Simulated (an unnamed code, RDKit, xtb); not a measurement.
**Isomers of C3H9NO2Si2, a sample narrowed down**

Which of a sample of isomers of C3H9NO2Si2 is the most stable in the gas at 298.15 K, and what are its properties? The sample is small against all isomers, and the most stable one of this formula need not be in it.

The funnel: GFN2-xTB relaxations, single points with a density functional, relaxations at PBE-D3(BJ)/def2-SVP, harmonic vibrations (at GFN2-xTB), and a last energy at a higher level. All values are calculated.

## (1) Drawing up candidates

Isomers were taken from a list of plausible structures; this is a sample, not all of them. That gives 13 candidates.

```csv
label,SMILES,spin
c004,N#C[Si@H]([SiH3])OCCO,singlet
c029,C[Si@H](C(N)=O)C(=O)[SiH3],singlet
c048,O=C(O)/C=C/N([SiH3])[SiH3],singlet
c060,N#CCCO[SiH2]O[SiH3],singlet
c085,N[SiH2]/C=C(\C=O)O[SiH3],singlet
c346,CN1C=CO[Si@@H]1[SiH2]O,singlet
c497,N[Si@H]1C[Si@@H](C(=O)O)C1,singlet
c544,C=C[Si@](N)(C=O)[SiH2]O,singlet
c594,C=C([SiH2]N[SiH3])C(=O)O,singlet
c626,CO[SiH2]OC[SiH2]C#N,singlet
c662,COC1(C=O)[SiH2]N[SiH2]1,singlet
c874,NC(=O)[Si@@H]1CC[SiH2]O1,singlet
c950,NC(=O)[Si@H](C=O)C[SiH3],singlet
```

Candidates are built by distance geometry, with a force field where one applies, in up to four conformers (letters a to d).

## (2) First filter: tight binding

All 45 starts are relaxed the same way. One of them, c004b (taken from a list of plausible isomers, embedded by distance geometry and MMFF94), in full:

Input file start.xyz:

```xyz
17
c004b
C     -2.210987     0.356221    -2.088708
C      0.830560    -1.762421    -0.070464
C      1.753211    -2.878521    -0.611107
N     -3.052768     0.535759    -2.911458
O      0.194485    -1.078833    -1.151976
O      2.773811    -2.204924    -1.419229
Si    -0.896550     0.162055    -0.805155
Si     0.195244     2.164740    -0.689199
H     -1.542960    -0.140488     0.523107
H      0.899381     2.515819    -1.957439
H      1.279860     2.137388     0.379229
H     -0.676452     3.275165    -0.296470
H      0.078271    -2.230834     0.551659
H      1.390484    -1.059182     0.532223
H      2.249080    -3.404692     0.174990
H      1.178606    -3.529383    -1.253414
H      2.291109    -1.659395    -2.107397
```

Started as:

```sh
$ xtb start.xyz --gfn 2 --opt
```

The program printed, cut to the lines that bear on the results:

```text
* xtb version 6.7.1
[...]
          :  # basis functions                  53          :
[...]
          :  # electrons                        46          :
[...]
          :  Hamiltonian                  GFN2-xTB          :
[...]
          :  net charge                          0          :
          :  unpaired electrons                  0          :
[...]
   *** convergence criteria satisfied after 14 iterations ***
[...]
   *** GEOMETRY OPTIMIZATION CONVERGED AFTER 83 ITERATIONS ***
[...]
   *** convergence criteria satisfied after 3 iterations ***
[...]
         ::                     SUMMARY                     ::
         :::::::::::::::::::::::::::::::::::::::::::::::::::::
         :: total energy             -25.510638425583 Eh    ::
         :: gradient norm              0.000639215599 Eh/a0 ::
         :: HOMO-LUMO gap              3.711343702177 eV    ::
         ::.................................................::
         :: SCC energy               -25.790713005588 Eh    ::
         :: -> isotropic ES            0.066693212496 Eh    ::
         :: -> anisotropic ES          0.002826252952 Eh    ::
         :: -> anisotropic XC          0.015990431171 Eh    ::
         :: -> dispersion             -0.014377198611 Eh    ::
         :: repulsion energy           0.280074580005 Eh    ::
         :: add. restraining           0.000000000000 Eh    ::
         :: total charge               0.000000000000 e     ::
         :::::::::::::::::::::::::::::::::::::::::::::::::::::
[...]
        23        2.0000           -0.3701130             -10.0713 (HOMO)
        24                         -0.2337236              -6.3599 (LUMO)
[...]
     #   Z          covCN         q      C6AA      α(0)
     1   6          1.787    -0.004    31.325     9.046
     2   6          3.740     0.084    19.257     6.261
     3   6          3.673     0.073    19.585     6.342
     4   7          0.911    -0.238    26.214     7.405
     5   8          1.622    -0.374    20.373     6.092
     6   8          1.659    -0.426    21.356     6.238
     7  14          3.577     0.460    99.462    19.177
     8  14          3.696     0.386   100.047    19.158
     9   1          0.918    -0.084     5.050     3.515
    10   1          0.918    -0.101     5.599     3.701
    11   1          0.917    -0.107     5.799     3.766
    12   1          0.916    -0.124     6.505     3.989
    13   1          0.924     0.043     2.416     2.431
    14   1          0.924     0.036     2.500     2.473
[...]
     #   Z sym  total        # sym  WBO       # sym  WBO       # sym  WBO
 ---------------------------------------------------------------------------
     1   6      3.861 --     4      2.915     7      0.841
     2   6      3.960 --     5      1.008     3      0.996    14      0.969
                            13      0.968
     3   6      3.953 --     2      0.996     6      0.994    16      0.975
                            15      0.968
     4   7      3.017 --     1      2.915
     5   8      2.260 --     7      1.122     2      1.008
     6   8      2.025 --     3      0.994    17      0.889
     7  14      3.863 --     5      1.122     9      0.874     1      0.841
                             8      0.805
     8  14      3.643 --    12      0.902    10      0.900    11      0.897
                             7      0.805
     9   1      0.992 --     7      0.874
[...]
molecular dipole:
                 x           y           z       tot (Debye)
 q only:        0.684       0.056       0.399
   full:        0.978      -0.304       0.659       3.094
molecular quadrupole (traceless):
[...]
          | TOTAL ENERGY              -25.510638425583 Eh   |
          | GRADIENT NORM               0.000639215599 Eh/α |
          | HOMO-LUMO GAP               3.711343702177 eV   |
           -------------------------------------------------
[...]
```

## (3) The minima found

45 of the 45 relaxations converged; 4 ended on a minimum already found. 41 distinct structures remain, the lowest 22 here:

```csv
label,start,SMILES after,spin,energy (kcal/mol)
c060d,drawn,N#CCCO[SiH2]O[SiH3],singlet,0.0
c060a,drawn,N#CCCO[SiH2]O[SiH3],singlet,0.0
c060c,drawn,N#CCCO[SiH2]O[SiH3],singlet,0.2
c060b,drawn,N#CCCO[SiH2]O[SiH3],singlet,1.1
c346c,drawn,CN1C=CO[Si@@H]1[SiH2]O,singlet,15.8
c346d,drawn,CN1C=CO[Si@@H]1[SiH2]O,singlet,17.2
c346b,drawn,CN1C=CO[Si@@H]1[SiH2]O,singlet,17.7
c346a,drawn,CN1C=CO[Si@@H]1[SiH2]O,singlet,19.4
c874a,drawn,NC(=O)[Si@@H]1CC[SiH2]O1,singlet,28.8
c048a,drawn,O=C(O)/C=C/N([SiH3])[SiH3],singlet,50.2
c626a,drawn,CO[SiH2]OC[SiH2]C#N,singlet,53.8
c626c,drawn,CO[SiH2]OC[SiH2]C#N,singlet,54.5
c626d,drawn,CO[SiH2]OC[SiH2]C#N,singlet,57.1
c626b,drawn,CO[SiH2]OC[SiH2]C#N,singlet,57.8
c085a,drawn,N[SiH2]/C=C(\C=O)O[SiH3],singlet,60.4
c085d,drawn,N[SiH2]/C=C(\C=O)O[SiH3],singlet,61.2
c085c,drawn,N[SiH2]/C=C(\C=O)O[SiH3],singlet,62.3
c594d,drawn,C=C([SiH2]N[SiH3])C(=O)O,singlet,64.4
c594a,drawn,C=C([SiH2]N[SiH3])C(=O)O,singlet,64.8
c594b,drawn,C=C([SiH2]N[SiH3])C(=O)O,singlet,64.9
c594c,drawn,C=C([SiH2]N[SiH3])C(=O)O,singlet,64.9
c662c,drawn,COC1(C=O)[SiH2]N[SiH2]1,singlet,82.8
```

## (4) Screening with a density functional

A choice of the minima (the low ones first, few conformers of a pattern, up to a cap) and the lowest that fell apart get a single point at r2SCAN-D4/def2-SVP on the tight-binding geometry, and one at HF/STO-3G for comparison. The lowest singlets are also tried as triplets at the same geometry (label ending in t). Within 30 kcal/mol but not screened, among others: c060c, c060b, c346b, c346a. The first, c060d:

Input file input.yaml:

```yaml
crystal:
  periodic: [false, false, false]
  atoms:
    - symbol: C
      position_ang: [-0.534105, 0.605489, -1.068011]
    - symbol: C
      position_ang: [0.632244, 1.290807, -0.573857]
    - symbol: C
      position_ang: [1.157374, 0.616434, 0.703282]
    - symbol: "N"
      position_ang: [-1.465117, 0.059859, -1.443723]
    - symbol: O
      position_ang: [1.705939, -0.624241, 0.388144]
    - symbol: O
      position_ang: [0.046287, -2.179758, 1.785524]
    - symbol: Si
      position_ang: [1.530373, -2.040194, 1.166143]
    - symbol: Si
      position_ang: [-1.575258, -2.242421, 1.863579]
    - symbol: H
      position_ang: [0.369937, 2.331290, -0.365653]
    - symbol: H
      position_ang: [1.409748, 1.259839, -1.341769]
    - symbol: H
      position_ang: [1.937384, 1.248558, 1.147491]
    - symbol: H
      position_ang: [0.339975, 0.506275, 1.426532]
    - symbol: H
      position_ang: [1.766977, -2.982215, 0.090332]
    - symbol: H
      position_ang: [2.384949, -2.115172, 2.347003]
    - symbol: H
      position_ang: [-1.897600, -1.436108, 3.043417]
    - symbol: H
      position_ang: [-1.905193, -3.653473, 2.049732]
    - symbol: H
      position_ang: [-2.145648, -1.681128, 0.645082]
basis:
  gaussian: {orbitals: def2-SVP}
hamiltonian: {xc: {name: r2SCAN}, dispersion: d4}
scf: {lower_state_search: "off"}
```

Started as:

```sh
$ dft run input.yaml --threads 4 --pin off --max-ram 7830MiB --events-out events.jsonl --progress --plain --runs-dir runs
```

The program printed, cut to the lines that bear on the results:

```text
Warning: RAYON_NUM_THREADS=4 ignored (pool sized by the plan → 4); use --threads N
Functional definition: r2SCAN
  name "r2SCAN"
[...]
1846 factors; their error is unknown
[...]
mean field -24581.03345255 eV, -903.3363177582 hartree, gradient 5.6e-6 eV, S^2 0.000000; 0 other end points of the search recorded, 0 dependent functions left out
reference -24581.03346534 eV, -903.3363182282 hartree; 39, 39 occupied and 126, 126 virtual orbitals, 1846 factors
Total energy: -24581.15942860 eV, -903.3409472929 hartree
Checks for a lower state left out: stability, starts, cluster_reference, orbital_swaps, neighbouring_geometries, increment
```

Wall time 2.5 s (4 threads of Arm Neoverse V1, shared host); peak memory 0.24 GiB.

Relative energies in kcal/mol, each column from its lowest structure that stays in one piece:

```csv
label,SMILES,spin,GFN2-xTB,HF/STO-3G,r2SCAN-D4/def2-SVP
c874a,NC(=O)[Si@@H]1CC[SiH2]O1,singlet,28.8,0.0,0.0
c060d,N#CCCO[SiH2]O[SiH3],singlet,0.0,19.2,19.6
c060a,N#CCCO[SiH2]O[SiH3],singlet,0.0,18.8,20.1
c346c,CN1C=CO[Si@@H]1[SiH2]O,singlet,15.8,26.5,40.7
c346d,CN1C=CO[Si@@H]1[SiH2]O,singlet,17.2,26.9,40.9
c874at,NC(=O)[Si@@H]1CC[SiH2]O1,triplet,–,–,93.0
c060dt,N#CCCO[SiH2]O[SiH3],triplet,–,–,171.6
```

Measured from c874a, GFN2-xTB misplaces c346c by 54 kcal/mol against r2SCAN-D4/def2-SVP, so minima dropped on its energies alone could hide the lowest isomer.

## (5) Relaxing the best candidates

3 candidates are relaxed at PBE-D3(BJ)/def2-SVP (chosen among the lowest in one piece, one conformer a pattern). The first, c874a:

Input file input.yaml:

```yaml
crystal:
  periodic: [false, false, false]
  atoms:
    - {symbol: C, position_ang: [-0.760385, 1.093083, -0.548389]}
    - {symbol: C, position_ang: [-0.538422, -0.896867, 2.011322]}
    - {symbol: C, position_ang: [0.430649, -2.060101, 2.277401]}
    - {symbol: "N", position_ang: [0.392012, 1.661001, -0.963292]}
    - {symbol: O, position_ang: [-1.823576, 1.682416, -0.590069]}
    - {symbol: O, position_ang: [0.898353, -1.211439, -0.241712]}
    - {symbol: Si, position_ang: [-0.622552, -0.692199, 0.117464]}
    - {symbol: Si, position_ang: [1.734540, -2.064165, 0.886764]}
    - {symbol: H, position_ang: [1.236687, 1.118298, -0.995038]}
    - {symbol: H, position_ang: [0.381625, 2.585001, -1.369077]}
    - {symbol: H, position_ang: [-1.580700, -1.583237, -0.532751]}
    - {symbol: H, position_ang: [-0.138776, 0.014732, 2.462685]}
    - {symbol: H, position_ang: [-1.502912, -1.078145, 2.484176]}
    - {symbol: H, position_ang: [0.848344, -1.994267, 3.281918]}
    - {symbol: H, position_ang: [-0.126023, -2.998456, 2.237631]}
    - {symbol: H, position_ang: [1.991350, -3.378590, 0.314878]}
    - {symbol: H, position_ang: [2.934919, -1.280078, 1.163345]}
basis:
  gaussian: {orbitals: def2-SVP}
hamiltonian: {xc: {name: PBE}, dispersion: d3bj}
scf: {lower_state_search: "off"}
relax: {f_tol: 0.006}
```

Started as:

```sh
$ dft run input.yaml --threads 4 --pin off --max-ram 7830MiB --events-out events.jsonl --progress --plain --runs-dir runs
```

The program printed:

```text
Warning: RAYON_NUM_THREADS=4 ignored (pool sized by the plan → 4); use --threads N
The last accepted step is kept in runs//last_step.txt (removed where the run ends without a failure and the disk answers)
Functional definition: PBE
  name "PBE"
  parameter kappa = 0.804
  parameter beta = 0.06672455060314922
  exchange = pbe_x(kappa = kappa, mu = beta*pi^2/3)
  correlation = pbe_c(beta = beta)
these checks for a lower state are left out or cut short: stability, starts, cluster_reference, orbital_swaps, neighbouring_geometries, increment
1846 factors; their error is unknown
mean field evaluation 1: about -24549.8793 eV, gradient 9.6e1 eV
mean field evaluation 2: about -24497.9626 eV, gradient 1.8e2 eV
mean field evaluation 4: about -24568.4518 eV, gradient 2.3e1 eV
mean field evaluation 8: about -24569.4979 eV, gradient 2.0e-1 eV
mean field evaluation 16: about -24569.3728 eV, gradient 4.8e-4 eV
mean field -24569.37275621 eV, -902.9077950716 hartree, gradient 1.6e-6 eV, S^2 0.000000; 0 other end points of the search recorded, 0 dependent functions left out
the calculation of the forces begins
reference -24569.37280016 eV, -902.9077966869 hartree; 39, 39 occupied and 126, 126 virtual orbitals, 1846 factors
relax step   1: F+E_penalty+E_count = -24569.85516460 eV  Δ(F+E_penalty+E_count) = +0.000e0 eV  max|allowed force component| = 1.761e0 eV/Å  Δτ_max = 0.0000 Å  (21 SCF iters, accepted)
these checks for a lower state are left out or cut short: stability, starts, cluster_reference, orbital_swaps, neighbouring_geometries, increment
1846 factors; their error is unknown
mean field evaluation 32: about -24569.6432 eV, gradient 1.7e-6 eV
mean field -24569.64319821 eV, -902.9177336320 hartree, gradient 1.7e-6 eV, S^2 0.000000; 0 other end points of the search recorded, 0 dependent functions left out
the calculation of the forces begins
reference -24569.64324249 eV, -902.9177352593 hartree; 39, 39 occupied and 126, 126 virtual orbitals, 1846 factors
relax step   2: F+E_penalty+E_count = -24570.12014181 eV  Δ(F+E_penalty+E_count) = -2.650e-1 eV  max|allowed force component| = 1.045e0 eV/Å  Δτ_max = 0.1372 Å  (21 SCF iters, accepted)
these checks for a lower state are left out or cut short: stability, starts, cluster_reference, orbital_swaps, neighbouring_geometries, increment
1846 factors; their error is unknown
mean field -24569.69833167 eV, -902.9197597493 hartree, gradient 1.3e-6 eV, S^2 0.000000; 0 other end points of the search recorded, 0 dependent functions left out
the calculation of the forces begins
reference -24569.69837626 eV, -902.9197613878 hartree; 39, 39 occupied and 126, 126 virtual orbitals, 1846 factors
relax step   3: F+E_penalty+E_count = -24570.17308969 eV  Δ(F+E_penalty+E_count) = -5.295e-2 eV  max|allowed force component| = 2.796e-1 eV/Å  Δτ_max = 0.0987 Å  (21 SCF iters, accepted)
[... 5 lines left out ...]
relax step   4: F+E_penalty+E_count = -24570.17453683 eV  Δ(F+E_penalty+E_count) = -1.447e-3 eV  max|allowed force component| = 4.075e-1 eV/Å  Δτ_max = 0.1665 Å  (21 SCF iters, accepted)
[... 5 lines left out ...]
relax step   5: F+E_penalty+E_count = -24570.18477834 eV  Δ(F+E_penalty+E_count) = -1.024e-2 eV  max|allowed force component| = 1.477e-1 eV/Å  Δτ_max = 0.0647 Å  (21 SCF iters, accepted)
[... 5 lines left out ...]
relax step   6: F+E_penalty+E_count = -24570.19300076 eV  Δ(F+E_penalty+E_count) = -8.222e-3 eV  max|allowed force component| = 9.469e-2 eV/Å  Δτ_max = 0.1119 Å  (21 SCF iters, accepted)
[... 6 lines left out ...]
relax step   7: F+E_penalty+E_count = -24570.19436295 eV  Δ(F+E_penalty+E_count) = -1.362e-3 eV  max|allowed force component| = 2.953e-2 eV/Å  Δτ_max = 0.0279 Å  (21 SCF iters, accepted)
[... 5 lines left out ...]
relax step   8: F+E_penalty+E_count = -24570.19474315 eV  Δ(F+E_penalty+E_count) = -3.802e-4 eV  max|allowed force component| = 2.009e-2 eV/Å  Δτ_max = 0.0159 Å  (22 SCF iters, accepted)
these checks for a lower state are left out or cut short: stability, starts, cluster_reference, orbital_swaps, neighbouring_geometries, increment
1846 factors; their error is unknown
mean field -24569.71863922 eV, -902.9205060378 hartree, gradient 2.0e-6 eV, S^2 0.000000; 0 other end points of the search recorded, 0 dependent functions left out
the calculation of the forces begins
reference -24569.71868370 eV, -902.9205076725 hartree; 39, 39 occupied and 126, 126 virtual orbitals, 1846 factors
relax step   9: F+E_penalty+E_count = -24570.19476297 eV  Δ(F+E_penalty+E_count) = -1.982e-5 eV  max|allowed force component| = 2.889e-3 eV/Å  Δτ_max = 0.0022 Å  (14 SCF iters, accepted)
Total energy: -24570.19480745 eV, -902.9380048977 hartree
Atom 0 at    -0.716138     1.142651    -0.442161 Å, force     0.002454    -0.002887    -0.002889 eV/Å
Atom 1 at    -0.565178    -0.913705     1.969949 Å, force    -0.000639    -0.002166    -0.000324 eV/Å
Atom 2 at     0.398497    -2.094623     2.270703 Å, force     0.000505     0.000849     0.000785 eV/Å
Atom 3 at     0.353690     1.649189    -1.121535 Å, force     0.000571    -0.000414     0.000505 eV/Å
Atom 4 at    -1.714913     1.792597    -0.123254 Å, force    -0.002868     0.001421     0.002041 eV/Å
Atom 5 at     0.922582    -1.329632    -0.350314 Å, force     0.000756    -0.000467     0.000391 eV/Å
Atom 6 at    -0.609690    -0.703304     0.077515 Å, force    -0.001520     0.000964     0.000479 eV/Å
Atom 7 at     1.763249    -2.058336     0.938293 Å, force    -0.000758     0.000202    -0.000155 eV/Å
Atom 8 at     1.144950     1.045436    -1.351669 Å, force     0.000555    -0.000100    -0.000575 eV/Å
Atom 9 at     0.360453     2.631937    -1.409918 Å, force    -0.000091     0.000733     0.000447 eV/Å
Atom 10 at    -1.707600    -1.471140    -0.601820 Å, force    -0.000031     0.000247    -0.000372 eV/Å
Atom 11 at    -0.168782     0.033486     2.395155 Å, force     0.000997     0.000857     0.000779 eV/Å
Atom 12 at    -1.569980    -1.061491     2.415481 Å, force    -0.000543     0.000781    -0.000179 eV/Å
Atom 13 at     0.797139    -2.061661     3.306190 Å, force    -0.000103    -0.000183    -0.000375 eV/Å
Atom 14 at    -0.136557    -3.064022     2.169860 Å, force     0.000712     0.000441    -0.000485 eV/Å
Atom 15 at     2.260161    -3.418808     0.537650 Å, force     0.000319    -0.000513     0.000028 eV/Å
Atom 16 at     2.943249    -1.201589     1.317132 Å, force    -0.000315     0.000236    -0.000102 eV/Å
Dipole moment:     0.493066    -0.151825     0.091761 e Å
Checks for a lower state left out: stability, starts, cluster_reference, orbital_swaps, neighbouring_geometries, increment
```

It took 17 s on 4 threads of Arm Neoverse V1, shared host; peak memory 0.24 GiB.

Energy change by step (eV): 0.0000, -0.2650, -0.3179, -0.3194, -0.3296, -0.3378, -0.3392, -0.3396, -0.3396.

After the run. Some bond lengths: C2–C3 1.554 Å, C1–N4 1.365 Å, C1–O5 1.234 Å, C1–Si7 1.921 Å, C2–Si7 1.905 Å, O6–Si7 1.710 Å, C3–Si8 1.908 Å, O6–Si8 1.702 Å, N4–H9 1.022 Å, N4–H10 1.024 Å, Si7–H11 1.502 Å, C2–H12 1.111 Å, C2–H13 1.109 Å, C3–H14 1.110 Å, C3–H15 1.112 Å, Si8–H16 1.503 Å. Some angles: C2–C3–Si8 107.1°, C3–C2–Si7 106.9°, N4–C1–O5 124.6°, N4–C1–Si7 116.6°, O5–C1–Si7 118.8°, C1–Si7–C2 112.1°, C1–Si7–O6 109.5°, C2–Si7–O6 100.8°, Si7–O6–Si8 114.2°, C3–Si8–O6 100.6°.

## (6) Ranking at PBE-D3(BJ)/def2-SVP

```csv
label,spin,r2SCAN-D4/def2-SVP (kcal/mol),"PBE-D3(BJ)/def2-SVP, relaxed (kcal/mol)",time
c874a,singlet,0.0,0.0,17 s
c060d,singlet,19.6,20.3,74 s
c346c,singlet,40.7,35.0,35 s
```

c874a: Some bond lengths: C2–C3 1.554 Å, C1–N4 1.365 Å, C1–O5 1.234 Å, C1–Si7 1.921 Å, C2–Si7 1.905 Å, O6–Si7 1.710 Å, C3–Si8 1.908 Å, O6–Si8 1.702 Å, N4–H9 1.022 Å, N4–H10 1.024 Å, Si7–H11 1.502 Å, C2–H12 1.111 Å, C2–H13 1.109 Å, C3–H14 1.110 Å, C3–H15 1.112 Å, Si8–H16 1.503 Å. Some angles: C2–C3–Si8 107.1°, C3–C2–Si7 106.9°, N4–C1–O5 124.6°, N4–C1–Si7 116.6°, O5–C1–Si7 118.8°, C1–Si7–C2 112.1°, C1–Si7–O6 109.5°, C2–Si7–O6 100.8°, Si7–O6–Si8 114.2°, C3–Si8–O6 100.6°.

c060d: Bond lengths: C1–C2 1.461 Å, C2–C3 1.540 Å, C1–N4 1.171 Å, C3–O5 1.409 Å, O5–Si7 1.685 Å, O6–Si7 1.658 Å, O6–Si8 1.686 Å, C2–H9 1.111 Å, C2–H10 1.110 Å, C3–H11 1.113 Å, C3–H12 1.115 Å, Si7–H13 1.496 Å, Si7–H14 1.501 Å, Si8–H15 1.496 Å, Si8–H16 1.507 Å, Si8–H17 1.501 Å. Some angles: C1–C2–C3 113.2°, C2–C1–N4 178.3°, C2–C3–O5 110.7°, C3–O5–Si7 124.3°, O5–Si7–O6 112.5°, Si7–O6–Si8 143.6°, C1–C2–H9 109.0°, C1–C2–H10 108.5°, C3–C2–H9 109.7°, C3–C2–H10 109.0°.

c346c: Some bond lengths: C2–C3 1.357 Å, C1–N4 1.447 Å, C2–N4 1.410 Å, C3–O5 1.392 Å, N4–Si7 1.767 Å, O5–Si7 1.714 Å, O6–Si8 1.700 Å, Si7–Si8 2.360 Å, C1–H9 1.115 Å, C1–H10 1.113 Å, C1–H11 1.108 Å, C2–H12 1.099 Å, C3–H13 1.097 Å, Si7–H14 1.516 Å, Si8–H15 1.512 Å, Si8–H16 1.511 Å. Some angles: C2–C3–O5 115.5°, C3–C2–N4 114.5°, C1–N4–C2 122.6°, C1–N4–Si7 130.3°, C2–N4–Si7 107.2°, C3–O5–Si7 109.0°, N4–Si7–O5 93.7°, N4–Si7–Si8 109.4°, O5–Si7–Si8 115.3°, O6–Si8–Si7 100.8°.

(Continued in part 2 of 2.)
